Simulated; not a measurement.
**interstitial C in Si: molecular dynamics**

Aim: see whether the interstitial stays in its void or moves on. The start is relaxed first. Runs: 160 steps of 1 fs under a Nosé-Hoover thermostat at 1500 K; 50 steps of 1.5 fs at constant energy, with velocities drawn for 2100 K. The host cell (diamond) has 16 atoms; the extra atom is the last.

All numbers below are computed with an electronic-structure code (DFT PBE, plane waves, PAW, scalar-relativistic, collinear spin).

**1. The structure to begin with**

The cell holds 17 atoms (CSi16): a = 7.679 Å, b = 7.679 Å, c = 7.679 Å, α = 60.00°, β = 60.00°, γ = 60.00°.

Its coordinates follow in the input file.

**2. Preparing the start**

input.yaml reads:

```yaml
crystal:
  lattice:
    - [0.0, 5.43, 5.43]
    - [5.43, 0.0, 5.43]
    - [5.43, 5.43, 0.0]
  atoms:
    - { symbol: Si, position: [0.0, 0.0, 0.0] }
    - { symbol: Si, position: [0.125, 0.125, 0.125] }
    - { symbol: Si, position: [0.0, 0.0, 0.5] }
    - { symbol: Si, position: [0.125, 0.125, 0.625] }
    - { symbol: Si, position: [0.0, 0.5, 0.0] }
    - { symbol: Si, position: [0.125, 0.625, 0.125] }
    - { symbol: Si, position: [0.0, 0.5, 0.5] }
    - { symbol: Si, position: [0.125, 0.625, 0.625] }
    - { symbol: Si, position: [0.5, 0.0, 0.0] }
    - { symbol: Si, position: [0.625, 0.125, 0.125] }
    - { symbol: Si, position: [0.5, 0.0, 0.5] }
    - { symbol: Si, position: [0.625, 0.125, 0.625] }
    - { symbol: Si, position: [0.5, 0.5, 0.0] }
    - { symbol: Si, position: [0.625, 0.625, 0.125] }
    - { symbol: Si, position: [0.5, 0.5, 0.5] }
    - { symbol: Si, position: [0.625, 0.625, 0.625] }
    - { symbol: C, position: [0.3735889, 0.871987, 0.8739948], spin: 1.0 }
magnetization:
  spin_polarized: true
basis:
  ecutwfc: 420.0
kpoints:
  mp_grid: { grid: [2, 2, 2] }
hamiltonian:
  xc: pbe
  pseudopotentials: { kind: paw, paw: { folder: soft_1 } }
scf:
  occupations: { method: fermi_dirac, width: 0.02 }
  lower_state_search: "off"
relax:
  f_tol: 0.08
  max_steps: 25
  adjacent_minimum: "off"
```

Run with:

```console
$ dft run input.yaml --threads 1 --pin off --max-ram 3072MiB --backend cpu --events-out ev --progress --plain --runs-dir out
```

What it wrote (excerpt; [...] marks lines left out):

```text
Warning: RAYON_NUM_THREADS=1 ignored (pool sized by the plan → 1); use --threads N
[...]
Pseudopotentials: kind: paw
Pseudopotential: Si, paw, valence charge 4, recommended cutoff 420 eV (normal), <dir>
Pseudopotential: C, paw, valence charge 4, recommended cutoff 420 eV (normal), <dir>
Functional definition: PBE
[...]
Crystal: 17 atoms, lattice volume = 320.206 Å³
Basis set: ecut = 420 eV, 6231 PW (Γ), exchange–correlation on 108×108×108 points (8 copies of the dense FFT grid, shifted against one another)
Bands: 52, of which v1, the nominal top of the filled ones, is band 34 counted from 1 (33 counted from 0)
Symmetry: 1 space group operations
Space group: P1 (ITA 1), of the structure as read, at distance tolerance 6.8e-5 Å
Magnetic group: BNS 1.1 (UNI 1), of the structure as read, at distance tolerance 6.8e-5 Å
k-points: 8
[...]
WARN: the starting moments were not kept: the SCF closed with an absolute magnetisation of 8.4e-4 μB, where they sum to 1 μB in size (1 site). That is at most 0.1 of that sum. Measured as dr2_m measures the in/out step, that magnetisation stands 2.4e-8 eV from none, at or under the [...]
relax step   1: F+E_penalty+E_count = -10417.42399271 eV  Δ(F+E_penalty+E_count) = +0.000e0 eV  max|allowed force component| = 5.169e-1 eV/Å  Δτ_max = 0.0000 Å  (16 SCF iters, dr2 threshold 1.00e-4 eV, accepted)
[...]
relax step   5: F+E_penalty+E_count = -10417.67244903 eV  Δ(F+E_penalty+E_count) = -2.110e-2 eV  max|allowed force component| = 2.448e-1 eV/Å  Δτ_max = 0.0816 Å  (9 SCF iters, accepted)
[...]
relax step   6: F+E_penalty+E_count = -10417.72059667 eV  Δ(F+E_penalty+E_count) = -4.815e-2 eV  max|allowed force component| = 2.210e-1 eV/Å  Δτ_max = 0.1957 Å  (8 SCF iters, dr2 threshold 4.37e-5 eV, accepted)
```

**3. The log goes on: start relaxed**

Output, continued:

```text
preconditioner: auto → Kerker (q_TF=auto, 2.107 Å⁻¹)  [metal: Δε(μ)=0.049 eV  Ē_g=8.082 eV  σ=0.020 eV  W_gap=0.43  n_scr=58 (ndim 8)  ℏωp=17.1 eV  f_vac=0.000  D(μ)=4.60/eV (n_scr^D=14)]
spin=Collinear: Kerker preconditioning applied to the charge; magnetization (m = ρ↑ − ρ↓) channel mixes plain (no charge-response kernel on spin).
relax step   7: F+E_penalty+E_count = -10417.76135127 eV  Δ(F+E_penalty+E_count) = -4.075e-2 eV  max|allowed force component| = 4.210e-1 eV/Å  Δτ_max = 0.1938 Å  (8 SCF iters, dr2 threshold 3.98e-5 eV, accepted)
preconditioner: auto → Kerker (q_TF=auto, 2.107 Å⁻¹)  [metal: Δε(μ)=0.009 eV  Ē_g=8.092 eV  σ=0.020 eV  W_gap=0.11  n_scr=58 (ndim 8)  ℏωp=17.1 eV  f_vac=0.000  D(μ)=7.22/eV (n_scr^D=58)]
spin=Collinear: Kerker preconditioning applied to the charge; magnetization (m = ρ↑ − ρ↓) channel mixes plain (no charge-response kernel on spin).
relax step   8: F+E_penalty+E_count = -10417.83818142 eV  Δ(F+E_penalty+E_count) = -7.683e-2 eV  max|allowed force component| = 6.297e-1 eV/Å  Δτ_max = 0.1988 Å  (7 SCF iters, dr2 threshold 1.00e-4 eV, accepted)
preconditioner: auto → Kerker (q_TF=auto, 2.107 Å⁻¹)  [metal: Δε(μ)=0.025 eV  Ē_g=8.110 eV  σ=0.020 eV  W_gap=0.30  n_scr=58 (ndim 8)  ℏωp=17.1 eV  f_vac=0.000  D(μ)=4.72/eV (n_scr^D=14)]
spin=Collinear: Kerker preconditioning applied to the charge; magnetization (m = ρ↑ − ρ↓) channel mixes plain (no charge-response kernel on spin).
the starting moments were not kept: the SCF closed with an absolute magnetisation of 4.7e-4 μB, where they sum to 1 μB in size (1 site). That is at most 0.1 of that sum. Measured as dr2_m measures the in/out step, that magnetisation stands 1.0e-8 eV from none, at or under the dr2_threshold of 1.0e-4 eV: it is no larger than a step whose dr2_m would equal this threshold.
relax step   9: F+E_penalty+E_count = -10418.01209598 eV  Δ(F+E_penalty+E_count) = -1.739e-1 eV  max|allowed force component| = 7.783e-1 eV/Å  Δτ_max = 0.1949 Å  (10 SCF iters, dr2 threshold 1.00e-4 eV, accepted)
preconditioner: auto → Kerker (q_TF=auto, 2.107 Å⁻¹)  [metal: Δε(μ)=0.011 eV  Ē_g=8.136 eV  σ=0.020 eV  W_gap=0.14  n_scr=58 (ndim 8)  ℏωp=17.1 eV  f_vac=0.000  D(μ)=7.73/eV (n_scr^D=58)]
spin=Collinear: Kerker preconditioning applied to the charge; magnetization (m = ρ↑ − ρ↓) channel mixes plain (no charge-response kernel on spin).
the starting moments were not kept: the SCF closed with an absolute magnetisation of 4.4e-3 μB, where they sum to 1 μB in size (1 site). That is at most 0.1 of that sum. Measured as dr2_m measures the in/out step, that magnetisation stands 9.9e-7 eV from none, at or under the dr2_threshold of 1.0e-4 eV: it is no larger than a step whose dr2_m would equal this threshold.
relax step  10: F+E_penalty+E_count = -10418.13018982 eV  Δ(F+E_penalty+E_count) = -1.181e-1 eV  max|allowed force component| = 1.223e0 eV/Å  Δτ_max = 0.1948 Å  (7 SCF iters, dr2 threshold 1.00e-4 eV, accepted)
preconditioner: auto → Resta (q_TF=auto, 2.107 Å⁻¹)  ε∞=5.4  [insulator: Δε(μ)=0.185 eV  Ē_g=8.135 eV  σ=0.020 eV  W_gap=0.98  n_scr=58 (ndim 8)  ℏωp=17.1 eV  f_vac=0.000  D(μ)=0.26/eV (n_scr^D=0)  ε∞_Penn≈5.4]
spin=Collinear: Resta preconditioning applied to the charge; magnetization (m = ρ↑ − ρ↓) channel mixes plain (no charge-response kernel on spin).
the starting moments were not kept: the SCF closed with an absolute magnetisation of 2.3e-4 μB, where they sum to 1 μB in size (1 site). That is at most 0.1 of that sum. Measured as dr2_m measures the in/out step, that magnetisation stands 3.3e-9 eV from none, at or under the dr2_threshold of 1.0e-4 eV: it is no larger than a step whose dr2_m would equal this threshold.
relax step  11: F+E_penalty+E_count = -10418.27969728 eV  Δ(F+E_penalty+E_count) = -1.495e-1 eV  max|allowed force component| = 1.144e0 eV/Å  Δτ_max = 0.1105 Å  (7 SCF iters, dr2 threshold 1.00e-4 eV, accepted)
preconditioner: auto → Resta (q_TF=auto, 2.107 Å⁻¹)  ε∞=5.4  [insulator: Δε(μ)=0.303 eV  Ē_g=8.148 eV  σ=0.020 eV  W_gap=1.00  n_scr=58 (ndim 8)  ℏωp=17.1 eV  f_vac=0.000  D(μ)=0.01/eV (n_scr^D=0)  ε∞_Penn≈5.4]
spin=Collinear: Resta preconditioning applied to the charge; magnetization (m = ρ↑ − ρ↓) channel mixes plain (no charge-response kernel on spin).
the starting moments were not kept: the SCF closed with an absolute magnetisation of 3.4e-4 μB, where they sum to 1 μB in size (1 site). That is at most 0.1 of that sum. Measured as dr2_m measures the in/out step, that magnetisation stands 7.9e-9 eV from none, at or under the dr2_threshold of 1.0e-4 eV: it is no larger than a step whose dr2_m would equal this threshold.
relax step  12: F+E_penalty+E_count = -10418.54586770 eV  Δ(F+E_penalty+E_count) = -2.662e-1 eV  max|allowed force component| = 9.776e-1 eV/Å  Δτ_max = 0.1959 Å  (7 SCF iters, dr2 threshold 1.00e-4 eV, accepted)
preconditioner: auto → Kerker (q_TF=auto, 2.107 Å⁻¹)  [metal: Δε(μ)=0.022 eV  Ē_g=8.148 eV  σ=0.020 eV  W_gap=0.26  n_scr=58 (ndim 8)  ℏωp=17.1 eV  f_vac=0.000  D(μ)=5.11/eV (n_scr^D=26)]
spin=Collinear: Kerker preconditioning applied to the charge; magnetization (m = ρ↑ − ρ↓) channel mixes plain (no charge-response kernel on spin).
the starting moments were not kept: the SCF closed with an absolute magnetisation of 1.7e-3 μB, where they sum to 1 μB in size (1 site). That is at most 0.1 of that sum. Measured as dr2_m measures the in/out step, that magnetisation stands 3.0e-7 eV from none, at or under the dr2_threshold of 1.0e-4 eV: it is no larger than a step whose dr2_m would equal this threshold.
relax step  13: F+E_penalty+E_count = -10418.74166695 eV  Δ(F+E_penalty+E_count) = -1.958e-1 eV  max|allowed force component| = 1.028e0 eV/Å  Δτ_max = 0.1954 Å  (10 SCF iters, dr2 threshold 1.00e-4 eV, accepted)
preconditioner: auto → Resta (q_TF=auto, 2.107 Å⁻¹)  ε∞=5.4  [insulator: Δε(μ)=0.110 eV  Ē_g=8.168 eV  σ=0.020 eV  W_gap=0.88  n_scr=58 (ndim 8)  ℏωp=17.1 eV  f_vac=0.000  D(μ)=1.35/eV (n_scr^D=0)  ε∞_Penn≈5.4]
spin=Collinear: Resta preconditioning applied to the charge; magnetization (m = ρ↑ − ρ↓) channel mixes plain (no charge-response kernel on spin).
the starting moments were not kept: the SCF closed with an absolute magnetisation of 2.7e-4 μB, where they sum to 1 μB in size (1 site). That is at most 0.1 of that sum. Measured as dr2_m measures the in/out step, that magnetisation stands 4.2e-9 eV from none, at or under the dr2_threshold of 1.0e-4 eV: it is no larger than a step whose dr2_m would equal this threshold.
relax step  14: F+E_penalty+E_count = -10418.90569263 eV  Δ(F+E_penalty+E_count) = -1.640e-1 eV  max|allowed force component| = 6.120e-1 eV/Å  Δτ_max = 0.2000 Å  (7 SCF iters, dr2 threshold 1.00e-4 eV, accepted)
preconditioner: auto → Resta (q_TF=auto, 2.107 Å⁻¹)  ε∞=5.4  [insulator: Δε(μ)=0.277 eV  Ē_g=8.166 eV  σ=0.020 eV  W_gap=1.00  n_scr=58 (ndim 8)  ℏωp=17.1 eV  f_vac=0.000  D(μ)=0.02/eV (n_scr^D=0)  ε∞_Penn≈5.4]
spin=Collinear: Resta preconditioning applied to the charge; magnetization (m = ρ↑ − ρ↓) channel mixes plain (no charge-response kernel on spin).
the starting moments were not kept: the SCF closed with an absolute magnetisation of 2.4e-4 μB, where they sum to 1 μB in size (1 site). That is at most 0.1 of that sum. Measured as dr2_m measures the in/out step, that magnetisation stands 3.8e-9 eV from none, at or under the dr2_threshold of 1.0e-4 eV: it is no larger than a step whose dr2_m would equal this threshold.
relax step  15: F+E_penalty+E_count = -10418.98494481 eV  Δ(F+E_penalty+E_count) = -7.925e-2 eV  max|allowed force component| = 2.930e-1 eV/Å  Δτ_max = 0.1951 Å  (7 SCF iters, dr2 threshold 1.00e-4 eV, accepted)
preconditioner: auto → Resta (q_TF=auto, 2.107 Å⁻¹)  ε∞=5.4  [insulator: Δε(μ)=0.144 eV  Ē_g=8.166 eV  σ=0.020 eV  W_gap=0.95  n_scr=58 (ndim 8)  ℏωp=17.1 eV  f_vac=0.000  D(μ)=0.70/eV (n_scr^D=0)  ε∞_Penn≈5.4]
spin=Collinear: Resta preconditioning applied to the charge; magnetization (m = ρ↑ − ρ↓) channel mixes plain (no charge-response kernel on spin).
the starting moments were not kept: the SCF closed with an absolute magnetisation of 1.7e-4 μB, where they sum to 1 μB in size (1 site). That is at most 0.1 of that sum. Measured as dr2_m measures the in/out step, that magnetisation stands 3.8e-9 eV from none, at or under the dr2_threshold of 2.0e-5 eV: it is no larger than a step whose dr2_m would equal this threshold.
relax step  16: F+E_penalty+E_count = -10418.99906306 eV  Δ(F+E_penalty+E_count) = -1.412e-2 eV  max|allowed force component| = 1.698e-1 eV/Å  Δτ_max = 0.1275 Å  (8 SCF iters, dr2 threshold 1.97e-5 eV, accepted)
preconditioner: auto → Resta (q_TF=auto, 2.107 Å⁻¹)  ε∞=5.4  [insulator: Δε(μ)=0.098 eV  Ē_g=8.157 eV  σ=0.020 eV  W_gap=0.84  n_scr=58 (ndim 8)  ℏωp=17.1 eV  f_vac=0.000  D(μ)=1.84/eV (n_scr^D=8)  ε∞_Penn≈5.4]
spin=Collinear: Resta preconditioning applied to the charge; magnetization (m = ρ↑ − ρ↓) channel mixes plain (no charge-response kernel on spin).
the starting moments were not kept: the SCF closed with an absolute magnetisation of 1.5e-4 μB, where they sum to 1 μB in size (1 site). That is at most 0.1 of that sum. Measured as dr2_m measures the in/out step, that magnetisation stands 2.7e-9 eV from none, at or under the dr2_threshold of 6.6e-6 eV: it is no larger than a step whose dr2_m would equal this threshold.
relax step  17: F+E_penalty+E_count = -10419.00604009 eV  Δ(F+E_penalty+E_count) = -6.977e-3 eV  max|allowed force component| = 9.764e-2 eV/Å  Δτ_max = 0.0379 Å  (6 SCF iters, dr2 threshold 6.60e-6 eV, accepted)
preconditioner: auto → Resta (q_TF=auto, 2.107 Å⁻¹)  ε∞=5.4  [insulator: Δε(μ)=0.121 eV  Ē_g=8.164 eV  σ=0.020 eV  W_gap=0.91  n_scr=58 (ndim 8)  ℏωp=17.1 eV  f_vac=0.000  D(μ)=1.12/eV (n_scr^D=0)  ε∞_Penn≈5.4]
spin=Collinear: Resta preconditioning applied to the charge; magnetization (m = ρ↑ − ρ↓) channel mixes plain (no charge-response kernel on spin).
the starting moments were not kept: the SCF closed with an absolute magnetisation of 1.2e-5 μB, where they sum to 1 μB in size (1 site). That is at most 0.1 of that sum. Measured as dr2_m measures the in/out step, that magnetisation stands 1.9e-11 eV from none, at or under the dr2_threshold of 1.0e-7 eV: it is no larger than a step whose dr2_m would equal this threshold.
relax step  18: F+E_penalty+E_count = -10419.00847778 eV  Δ(F+E_penalty+E_count) = -2.438e-3 eV  max|allowed force component| = 2.381e-2 eV/Å  Δτ_max = 0.0307 Å  (9 SCF iters, accepted)
Magnetization: -0.0000 μB (34.0000 up, 34.0000 down)
Absolute magnetization: 0.0000 μB (∫|ρ↑−ρ↓|, with the PAW one-centre terms)
Spin contamination: 0.0000 ħ² per cell (⟨S²⟩ above its minimum at these occupations)
Per-site moments (μB) at R_I (Å): [(1.0389997063529075e-7, 0.7568300301913171), (-6.61932547865632e-8, 0.9525764811611797), (-1.283033482050009e-9, 0.9645812903572487), (-5.176915658233619e-8, 0.9530543083651826), (-5.36104374165388e-7, 0.938262423954067), (2.0194036886794651e-7, 0.7301716088782921), (-9.412837818824533e-8, 0.9410632600955171), (1.3086844406568334e-8, 0.9645812903572487), (-3.437366746383909e-8, 0.968941429254613), (1.7490049894191036e-8, 0.9695712092334002), (-9.516239335434188e-9, 0.9664178583880247), (-7.616900612483283e-9, 0.965824397179848), (9.95687827206268e-8, 0.7564461225885909), (-6.155915304642927e-8, 0.9528621582258433), (-1.228437717993555e-9, 0.9647701343434392), (-5.1262207570275793e-8, 0.9531127601972946), (-3.0732455464484166e-6, 0.7301716088782921)]
Free energy (F): -10419.008478 eV
[...]
Harris-Foulkes:  -10419.008478 eV  (|F-HF|=1.46e-11)
Internal energy: -10419.006220 eV  (E = F + TS)
E sigma→0 (E₀):  -10419.007349 eV
Entropy (-TS):   -0.002258 eV (-0.133 meV/atom)
Fermi energy:    6.787949 eV
--- Per-component energies (eV) ---
  E_band       = 88.095100
  E_kinetic    = 745.814897
  E_local      = -559.480495  (includes V_loc(G=0)·N_el)
  E_nonlocal   = 389.429166
  E_hartree    = 185.014126
  E_xc         = -952.034447
  E_vxc        = -824.189517  (∫ρ·V_xc dr)
  E_paw        = -8285.554946  (= ΣΔE_a)
  E_vpaw       = -33.507839  (= ΣTr[D̂ρ^β])
  E_aug_tail   = 0.000616  (compensation charges beyond the density's cutoff)
  E_ewald      = -1942.195136
  E_smearing   = -0.002258  (= −TS)
  E_closure    = 0.000000  (closes the sum)
  Σ components = -10419.008478   (vs F -10419.008478, Δ=0.00e0)
--- Forces (eV/Å), atoms counted from 1 ---
  atom   1  Si     0.00530624     0.00515782     0.00574300
  atom   2  Si    -0.00348552    -0.01041843     0.00123152
  atom   3  Si    -0.00500773    -0.00250923     0.01021931
  atom   4  Si     0.01901613     0.00955749     0.00004194
  atom   5  Si     0.00919975    -0.00016608     0.00507902
  atom   6  Si    -0.02380968     0.00123247    -0.00687958
  atom   7  Si     0.00131415    -0.00017939    -0.00057335
  atom   8  Si    -0.00302963    -0.00210346    -0.00917244
  atom   9  Si     0.00448697     0.01007121     0.00390230
  atom  10  Si    -0.01130219     0.00070319     0.00364975
  atom  11  Si    -0.00686230    -0.00464783     0.00092847
  atom  12  Si     0.00517952    -0.00297258    -0.00533987
  atom  13  Si     0.00778221     0.01614596     0.00528229
  atom  14  Si    -0.00130819    -0.01023175     0.00073414
  atom  15  Si    -0.00239511    -0.00231959     0.00226583
  atom  16  Si     0.00934753     0.00238881     0.00291026
  atom  17  C     -0.00443259    -0.00970999    -0.02002139
  max |Σ_I F_I| component: 1.38e-6 eV/Å
--- Relaxed structure (18 steps of the walk, 18 accepted, 0 SCFs on fresh bases) ---
  F+E_penalty+E_count = -10419.00847778 eV   max|allowed force component| = 2.381e-2 eV/Å
  atoms:
    - { symbol: Si, position: [0.047814736602607565, 0.000741793254888462, -0.018707405505421867] }
    - { symbol: Si, position: [0.14498690946979695, 0.12131115994038252, 0.13081847310916359] }
    - { symbol: Si, position: [0.009035156036607976, 0.010785375777043964, 0.503915505834527] }
    - { symbol: Si, position: [0.14746160868314687, 0.13633451994855286, 0.612845298247011] }
    - { symbol: Si, position: [-0.01865022765800356, 0.48037974578948767, -0.02194231384105455] }
    - { symbol: Si, position: [0.06835242165022115, 0.5719023181653604, 0.15673891810143992] }
    - { symbol: Si, position: [0.00512429934049935, 0.5041899555764415, 0.5044882526972726] }
    - { symbol: Si, position: [0.139201446510339, 0.6382866072266402, 0.6111124303263904] }
    - { symbol: Si, position: [0.5189082926332871, 0.018405694864829514, -0.005008553421227135] }
    - { symbol: Si, position: [0.6521754533793077, 0.15297657615082308, 0.10198247545156819] }
    - { symbol: Si, position: [0.5208954072131525, 0.020174550846113637, 0.47654628576332303] }
    - { symbol: Si, position: [0.6357304488979197, 0.13525348824653616, 0.6205503782277852] }
    - { symbol: Si, position: [0.49951533793668434, 0.5486435274634078, -0.01876479361434258] }
    - { symbol: Si, position: [0.622099175122047, 0.6443730681849558, 0.13025279944521484] }
    - { symbol: Si, position: [0.5117967752519265, 0.5086581781195055, 0.5033539614946492] }
    - { symbol: Si, position: [0.6372514452910144, 0.6466503682265324, 0.6128981302018648] }
    - { symbol: C, position: [0.23189021363944617, 0.7329200722184995, 0.9729149574818361] }
```

Wall time 4.1 min (1 thread of Arm Neoverse V2, shared host); peak memory 0.65 GiB.

Relaxation path:

```
step  energy from step 1 (eV/cell)  largest force component (eV/Å)
   1                        0.0000                          0.5169
   2                       -0.1167                          0.2982
   3                       -0.2048                          0.1562
   4                       -0.2274                          0.1334
   5                       -0.2485                          0.2448
   6                       -0.2966                          0.2210
   7                       -0.3374                          0.4210
   8                       -0.4142                          0.6297
   9                       -0.5881                          0.7783
  10                       -0.7062                          1.2226
  11                       -0.8557                          1.1440
  12                       -1.1219                          0.9776
  13                       -1.3177                          1.0284
  14                       -1.4817                          0.6119
  15                       -1.5610                          0.2930
  16                       -1.5751                          0.1698
  17                       -1.5820                          0.0976
  18                       -1.5845                          0.0238
```

Step 1 is the start.

The atom that moved most is C17, by 1.56 Å.

(Part 1 of 3 ends here.)
